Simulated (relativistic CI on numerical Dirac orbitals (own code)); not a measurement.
# Ac⁵⁴⁺: one ion under different settings

Aim: see what numerical and physical settings do to the SCF, the total energy and the lowest levels of Ac⁵⁴⁺.

Method: Dirac-Coulomb-Breit CI, KLI orbitals optimised for each configuration, model QED (radiative potential, 1s self-energy scaled to tabulated hydrogen-like ionisation energies), numerical settings as typed. Code: relativistic CI on numerical Dirac orbitals (own code) version 3.

## 1. The atom as given

```
ion            : Ac⁵⁴⁺ (Ac LV)
nuclear charge : 89
electrons      : 35
isotope        : A = 227
```

## 2. The usual input

Settings, as recorded:

```ini
atom Ac  Z=89  charge=54  electrons=35
nucleus A=227  rms_radius_fm=5.6697
hamiltonian dirac-coulomb  breit=on  qed=on  c_scale=1
orbitals kli  potential=per-configuration
slater_scale 1
correlation none
mixing on
grid step=0.0125 r_max=2.7
scf mixing=0.4 start=green max_iterations=150 tolerance=2e-08 node_fill=0.05
configurations
  [Ar] 3d10 4s2 4p5
  [Ar] 3d10 4s 4p6
  [Ar] 3d10 4s2 4p4 4d
end
```

Run with:

```bash
> python run_levels.py task.json out
```

The settings of every run stand in task.json; they run in order.

Main fields of the result record, rounded:

```text
{
  "status": "converged",
  "levels [i, E_cm, J2, conf, term, w_term, w_jj]": [
    [0, 0, 3, "4s2 4p5", "2P*", 1, 1],
    [1, 1643126.6, 3, "4s2 4p4 4d", "4D", 0.3486, 0.9977],
    [2, 1676563.1, 5, "4s2 4p4 4d", "4D", 0.3748, 0.9703],
    [3, 1680745.6, 1, "4s2 4p4 4d", "4P", 0.5035, 0.984],
    [4, 1695759.2, 7, "4s2 4p4 4d", "2F", 0.3574, 0.9967],
    [5, 1789788.6, 3, "4s2 4p4 4d", "2D", 0.6467, 0.986],
    [6, 2047967.1, 1, "4s2 4p5", "2P*", 1, 1],
    [7, 2072729.8, 7, "4s2 4p4 4d", "2F", 0.4844, 0.9958],
    [8, 2082895.3, 9, "4s2 4p4 4d", "4F", 0.6811, 0.9998],
    [9, 2127151, 1, "4s2 4p4 4d", "2P", 0.5804, 0.9712],
    [10, 2226531.6, 5, "4s2 4p4 4d", "2D", 0.5527, 0.9987],
    [11, 2289685.3, 3, "4s2 4p4 4d", "2P", 0.3993, 0.9741],
    [12, 2328510.5, 5, "4s2 4p4 4d", "2D", 0.5597, 0.9551],
    [13, 3262172.6, 1, "4s 4p6", "2S", 0.852, 0.852],
    "... 16 more rows left out ..."
  ],
  "total_energy [Ha]": -23471.007459,
  "n_levels_all": 31,
  "overlap": 1.34235e-11,
  "scf_iterations": [8, 9, 9],
  "orbital_energies [Ha]": {"1s": -4031.31, "2s": -833.708, "2p1/2": -807.808, "2p3/2": -688.403, "3s": -286.393, "3p1/2": -274.909, "3p3/2": -246.609, "3d3/2": -228.675, "3d5/2": -222.758, "4s": -137.255, "4p1/2": -132.162, "4p3/2": -122.694},
  "configurations [conf, odd, states, E_av_Ha, breit_Ha, qed_Ha]": [
    ["4s2 4p5", 1, 6, -23523.20256, 32.02, 23.28],
    ["4s 4p6", 0, 2, -23511.02454, 32.04, 23.19],
    ["4s2 4p4 4d", 0, 150, -23510.94632, 31.94, 23.26]
  ],
  "scf_steps of the first configuration [iteration, E_Ha, residual, outer_eigenvalue_Ha]": [
    [1, -23286.19448, 7.98, -175.2],
    [2, -23448.10152, 4.54, -150.8],
    [3, -23522.93381, 0.211, -123.2],
    [4, -23523.13248, 0.128, -123.3],
    [5, -23523.20264, 0.00147, -122.7],
    [6, -23523.20257, 0.000131, -122.7],
    [7, -23523.20256, 1.81e-06, -122.7],
    [8, -23523.20256, 1.87e-08, -122.7]
  ]
}
```

Run time: 0.12 s. Hardware: 1 thread, shared host.

## 3. QED terms off, iteration limit 30

Settings, as recorded:

```ini
atom Ac  Z=89  charge=54  electrons=35
nucleus A=227  rms_radius_fm=5.6697
hamiltonian dirac-coulomb  breit=on  qed=off  c_scale=1
orbitals kli  potential=per-configuration
slater_scale 1
correlation none
mixing on
grid step=0.0125 r_max=2.7
scf mixing=0.4 start=green max_iterations=30 tolerance=2e-08 node_fill=0.05
configurations
  [Ar] 3d10 4s2 4p5
  [Ar] 3d10 4s 4p6
  [Ar] 3d10 4s2 4p4 4d
end
```

Main fields:

```text
{
  "status": "converged",
  "levels [i, E_cm, J2, conf, term, w_term]": [
    [0, 0, 3, "4s2 4p5", "2P*", 1],
    [1, 1647957.9, 3, "4s2 4p4 4d", "4D", 0.3486],
    [2, 1681367.9, 5, "4s2 4p4 4d", "4D", 0.375],
    [3, 1685621, 1, "4s2 4p4 4d", "4P", 0.5034],
    [4, 1700589.3, 7, "4s2 4p4 4d", "2F", 0.3573],
    [5, 1794608.1, 3, "4s2 4p4 4d", "2D", 0.6467],
    [6, 2046958.8, 1, "4s2 4p5", "2P*", 1],
    [7, 2076599.2, 7, "4s2 4p4 4d", "2F", 0.4845],
    "... 22 more rows left out ..."
  ],
  "total_energy [Ha]": -23494.288613,
  "n_levels_all": 31,
  "overlap": 1.34235e-11,
  "scf_iterations": [8, 9, 9],
  "orbital_energies [Ha]": {"1s": -4031.31, "2s": -833.708, "2p1/2": -807.808, "2p3/2": -688.403, "3s": -286.393, "3p1/2": -274.909, "3p3/2": -246.609, "3d3/2": -228.675, "3d5/2": -222.758, "4s": -137.255, "4p1/2": -132.162, "4p3/2": -122.694},
  "configurations [conf, odd, states, E_av_Ha, breit_Ha, qed_Ha]": [
    ["4s2 4p5", 1, 6, -23523.20256, 32.02, 0],
    ["4s 4p6", 0, 2, -23511.02454, 32.04, 0],
    ["4s2 4p4 4d", 0, 150, -23510.94632, 31.94, 0]
  ],
  "scf_steps of the first configuration [iteration, E_Ha, residual, outer_eigenvalue_Ha]": [
    [1, -23286.19448, 7.98, -175.2],
    [2, -23448.10152, 4.54, -150.8],
    [3, -23522.93381, 0.211, -123.2],
    [4, -23523.13248, 0.128, -123.3],
    [5, -23523.20264, 0.00147, -122.7],
    [6, -23523.20257, 0.000131, -122.7],
    [7, -23523.20256, 1.81e-06, -122.7],
    [8, -23523.20256, 1.87e-08, -122.7]
  ]
}
```

Wall time 0.1 s (1 thread, shared host).

## 4. Node fill 0.2, tolerance 1e-10

Settings, as recorded:

```ini
atom Ac  Z=89  charge=54  electrons=35
nucleus A=227  rms_radius_fm=5.6697
hamiltonian dirac-coulomb  breit=on  qed=on  c_scale=1
orbitals kli  potential=per-configuration
slater_scale 1
correlation none
mixing on
grid step=0.0125 r_max=2.7
scf mixing=0.4 start=green max_iterations=150 tolerance=1e-10 node_fill=0.2
configurations
  [Ar] 3d10 4s2 4p5
  [Ar] 3d10 4s 4p6
  [Ar] 3d10 4s2 4p4 4d
end
```

Main fields:

```text
{
  "status": "converged",
  "levels [i, E_cm, J2, conf, term, w_term]": [
    [0, 0, 3, "4s2 4p5", "2P*", 1],
    [1, 1642963.8, 3, "4s2 4p4 4d", "4D", 0.3486],
    [2, 1676396.1, 5, "4s2 4p4 4d", "4D", 0.3747],
    [3, 1680568.3, 1, "4s2 4p4 4d", "4P", 0.5035],
    [4, 1695567.9, 7, "4s2 4p4 4d", "2F", 0.3575],
    [5, 1789522.2, 3, "4s2 4p4 4d", "2D", 0.6468],
    [6, 2048764.1, 1, "4s2 4p5", "2P*", 1],
    [7, 2072839.8, 7, "4s2 4p4 4d", "2F", 0.4844],
    "... 22 more rows left out ..."
  ],
  "total_energy [Ha]": -23471.043869,
  "n_levels_all": 31,
  "overlap": 1.29948e-11,
  "scf_iterations": [11, 11, 11],
  "orbital_energies [Ha]": {"1s": -4029.4, "2s": -832.733, "2p1/2": -806.712, "2p3/2": -687.437, "3s": -285.968, "3p1/2": -274.447, "3p3/2": -246.197, "3d3/2": -228.215, "3d5/2": -222.318, "4s": -137.105, "4p1/2": -131.994, "4p3/2": -122.557},
  "configurations [conf, odd, states, E_av_Ha, breit_Ha, qed_Ha]": [
    ["4s2 4p5", 1, 6, -23523.20028, 31.99, 23.28],
    ["4s 4p6", 0, 2, -23511.02231, 32.01, 23.18],
    ["4s2 4p4 4d", 0, 150, -23510.94365, 31.91, 23.26]
  ],
  "scf_steps of the first configuration [iteration, E_Ha, residual, outer_eigenvalue_Ha]": [
    [1, -23286.19448, 8.02, -175.2],
    [2, -23448.68756, 4.56, -150.7],
    [3, -23522.84668, 0.213, -123],
    [4, -23523.16719, 0.129, -123.2],
    [5, -23523.20006, 0.00135, -122.6],
    [6, -23523.20025, 0.000147, -122.6],
    [7, -23523.20028, 1.64e-06, -122.6],
    [8, -23523.20028, 8.44e-08, -122.6],
    [9, -23523.20028, 7.29e-08, -122.6],
    [10, -23523.20028, 4.66e-10, -122.6],
    [11, -23523.20028, 2.06e-11, -122.6]
  ]
}
```

It took 0.13 s on 1 thread, shared host.

## 5. Node fill 0.5, QED terms off, end of the grid 8.1

Settings, as recorded:

```ini
atom Ac  Z=89  charge=54  electrons=35
nucleus A=227  rms_radius_fm=5.6697
hamiltonian dirac-coulomb  breit=on  qed=off  c_scale=1
orbitals kli  potential=per-configuration
slater_scale 1
correlation none
mixing on
grid step=0.0125 r_max=8.1
scf mixing=0.4 start=green max_iterations=150 tolerance=2e-08 node_fill=0.5
configurations
  [Ar] 3d10 4s2 4p5
  [Ar] 3d10 4s 4p6
  [Ar] 3d10 4s2 4p4 4d
end
```

Main fields:

```text
{
  "status": "converged",
  "levels [i, E_cm, J2, conf, term, w_term]": [
    [0, 0, 3, "4s2 4p5", "2P*", 1],
    [1, 1647459.6, 3, "4s2 4p4 4d", "4D", 0.3485],
    [2, 1680857.2, 5, "4s2 4p4 4d", "4D", 0.3747],
    [3, 1685082.9, 1, "4s2 4p4 4d", "4P", 0.5035],
    [4, 1700015, 7, "4s2 4p4 4d", "2F", 0.3575],
    [5, 1793838.5, 3, "4s2 4p4 4d", "2D", 0.6468],
    [6, 2048902.4, 1, "4s2 4p5", "2P*", 1],
    [7, 2076781.8, 7, "4s2 4p4 4d", "2F", 0.4845],
    "... 22 more rows left out ..."
  ],
  "total_energy [Ha]": -23494.339971,
  "n_levels_all": 31,
  "overlap": 1.21558e-11,
  "scf_iterations": [10, 10, 10],
  "orbital_energies [Ha]": {"1s": -4026.45, "2s": -831.244, "2p1/2": -805.027, "2p3/2": -685.956, "3s": -285.299, "3p1/2": -273.721, "3p3/2": -245.549, "3d3/2": -227.501, "3d5/2": -221.633, "4s": -136.861, "4p1/2": -131.727, "4p3/2": -122.335},
  "configurations [conf, odd, states, E_av_Ha, breit_Ha, qed_Ha]": [
    ["4s2 4p5", 1, 6, -23523.17225, 31.94, 0],
    ["4s 4p6", 0, 2, -23510.99483, 31.96, 0],
    ["4s2 4p4 4d", 0, 150, -23510.91524, 31.86, 0]
  ],
  "scf_steps of the first configuration [iteration, E_Ha, residual, outer_eigenvalue_Ha]": [
    [1, -23286.19448, 8.09, -175.2],
    [2, -23449.60121, 4.6, -150.6],
    [3, -23522.68379, 0.217, -122.8],
    [4, -23523.19803, 0.131, -123],
    [5, -23523.17181, 0.00117, -122.3],
    [6, -23523.17213, 0.000156, -122.3],
    [7, -23523.17225, 4.27e-06, -122.3],
    [8, -23523.17225, 2.17e-07, -122.3],
    [9, -23523.17225, 1.45e-07, -122.3],
    [10, -23523.17225, 7.92e-10, -122.3]
  ]
}
```

It took 0.11 s on 1 thread, shared host.

## 6. QED terms off, tolerance 0.0001

Changes to the settings of step 5:

```diff
@@ -7,4 +7,4 @@
 mixing on
-grid step=0.0125 r_max=8.1
-scf mixing=0.4 start=green max_iterations=150 tolerance=2e-08 node_fill=0.5
+grid step=0.0125 r_max=2.7
+scf mixing=0.4 start=green max_iterations=150 tolerance=0.0001 node_fill=0.05
 configurations
```

Main fields:

```text
{
  "status": "converged",
  "levels [i, E_cm, J2, conf, term, w_term]": [
    [0, 0, 3, "4s2 4p5", "2P*", 1],
    [1, 1647957.9, 3, "4s2 4p4 4d", "4D", 0.3486],
    [2, 1681367.9, 5, "4s2 4p4 4d", "4D", 0.375],
    [3, 1685620.9, 1, "4s2 4p4 4d", "4P", 0.5034],
    [4, 1700589.3, 7, "4s2 4p4 4d", "2F", 0.3573],
    [5, 1794608.1, 3, "4s2 4p4 4d", "2D", 0.6467],
    [6, 2046958.8, 1, "4s2 4p5", "2P*", 1],
    [7, 2076599.2, 7, "4s2 4p4 4d", "2F", 0.4845],
    "... 22 more rows left out ..."
  ],
  "total_energy [Ha]": -23494.288612,
  "n_levels_all": 31,
  "overlap": 1.34234e-11,
  "scf_iterations": [7, 7, 7],
  "orbital_energies [Ha]": {"1s": -4031.31, "2s": -833.708, "2p1/2": -807.808, "2p3/2": -688.403, "3s": -286.393, "3p1/2": -274.909, "3p3/2": -246.609, "3d3/2": -228.675, "3d5/2": -222.758, "4s": -137.255, "4p1/2": -132.162, "4p3/2": -122.694},
  "configurations [conf, odd, states, E_av_Ha, breit_Ha, qed_Ha]": [
    ["4s2 4p5", 1, 6, -23523.20256, 32.02, 0],
    ["4s 4p6", 0, 2, -23511.02454, 32.04, 0],
    ["4s2 4p4 4d", 0, 150, -23510.94632, 31.94, 0]
  ],
  "scf_steps of the first configuration [iteration, E_Ha, residual, outer_eigenvalue_Ha]": [
    [1, -23286.19448, 7.98, -175.2],
    [2, -23448.10152, 4.54, -150.8],
    [3, -23522.93381, 0.211, -123.2],
    [4, -23523.13248, 0.128, -123.3],
    [5, -23523.20264, 0.00147, -122.7],
    [6, -23523.20257, 0.000131, -122.7],
    [7, -23523.20256, 1.81e-06, -122.7]
  ]
}
```

It took 0.092 s on 1 thread, shared host.

## 7. Grid step 0.15

Settings, as recorded:

```ini
atom Ac  Z=89  charge=54  electrons=35
nucleus A=227  rms_radius_fm=5.6697
hamiltonian dirac-coulomb  breit=on  qed=on  c_scale=1
orbitals kli  potential=per-configuration
slater_scale 1
correlation none
mixing on
grid step=0.15 r_max=2.7
scf mixing=0.4 start=green max_iterations=74 tolerance=2e-08 node_fill=0.05
configurations
  [Ar] 3d10 4s2 4p5
  [Ar] 3d10 4s 4p6
  [Ar] 3d10 4s2 4p4 4d
end
```

Main fields:

```text
{
  "status": "converged",
  "warnings": ["orbitals of one symmetry overlap by 2.7e-04", "an occupied orbital reaches the end of the grid"],
  "levels [i, E_cm, J2, conf, term, w_term]": [
    [0, 0, 3, "4s2 4p5", "2P*", 1],
    [1, 1641849.3, 3, "4s2 4p4 4d", "4D", 0.3486],
    [2, 1675258.9, 5, "4s2 4p4 4d", "4D", 0.375],
    [3, 1679456.4, 1, "4s2 4p4 4d", "4P", 0.5034],
    [4, 1694489.9, 7, "4s2 4p4 4d", "2F", 0.3573],
    [5, 1788552.7, 3, "4s2 4p4 4d", "2D", 0.6467],
    [6, 2044739.3, 1, "4s2 4p5", "2P*", 1],
    [7, 2070394.6, 7, "4s2 4p4 4d", "2F", 0.4844],
    "... 22 more rows left out ..."
  ],
  "total_energy [Ha]": -23470.809668,
  "n_levels_all": 31,
  "overlap": 0.000274826,
  "scf_iterations": [8, 9, 10],
  "orbital_energies [Ha]": {"1s": -4031.27, "2s": -833.676, "2p1/2": -807.785, "2p3/2": -688.373, "3s": -286.362, "3p1/2": -274.88, "3p3/2": -246.589, "3d3/2": -228.67, "3d5/2": -222.741, "4s": -137.224, "4p1/2": -132.132, "4p3/2": -122.678},
  "configurations [conf, odd, states, E_av_Ha, breit_Ha, qed_Ha]": [
    ["4s2 4p5", 1, 6, -23523.01091, 32.03, 23.28],
    ["4s 4p6", 0, 2, -23510.84559, 32.05, 23.18],
    ["4s2 4p4 4d", 0, 150, -23510.76777, 31.94, 23.26]
  ],
  "scf_steps of the first configuration [iteration, E_Ha, residual, outer_eigenvalue_Ha]": [
    [1, -23285.04755, 7.98, -175.2],
    [2, -23447.41911, 4.54, -150.8],
    [3, -23522.74966, 0.211, -123.2],
    [4, -23522.96537, 0.128, -123.3],
    [5, -23523.01124, 0.00147, -122.7],
    [6, -23523.01094, 0.000148, -122.7],
    [7, -23523.01092, 1.8e-06, -122.7],
    [8, -23523.01091, 1.46e-08, -122.7]
  ]
}
```

Wall time 0.034 s (1 thread, shared host).

This setting is unsound; the numbers are not properties of the ion.

## 8. The runs side by side

| setting | total energy less usual (Ha) | largest shift of a level among the lowest eight of both runs, same label and place (cm⁻¹) | SCF iterations | time | lowest level | kind of change |
| --- | --- | --- | --- | --- | --- | --- |
| usual | 0 | 0 | 26 | 0.12 s | 4p5 2P°3/2 | - |
| QED terms off, iteration limit 30 | -23.3 | 4880 | 26 | 0.1 s | 4p5 2P°3/2 | model term |
| node fill 0.2, tolerance 1e-10 | -0.0364 | 797 | 33 | 0.13 s | 4p5 2P°3/2 | numerical |
| node fill 0.5, QED terms off, end of the grid 8.1 | -23.3 | 4340 | 30 | 0.11 s | 4p5 2P°3/2 | model term |
| QED terms off, tolerance 0.0001 | -23.3 | 4880 | 21 | 0.092 s | 4p5 2P°3/2 | model term |
| grid step 0.15 | 0.198 | 3230 | 27 | 0.034 s | 4p5 2P°3/2 | unsound |

## 9. What came out

| quantity | value |
| --- | --- |
| lowest level, usual settings | 4p5 2P°3/2 |
| total energy | -23471.0075 Ha |
| first excitation | 203.72 eV |

What this shows: Among the runs whose levels can be followed, they move most under «QED terms off, iteration limit 30» (model term), by up to 4880 cm⁻¹. Under «grid step 0.15» the program warns: orbitals of one symmetry overlap by 2.7e-04. Only the listed configurations are in the model.
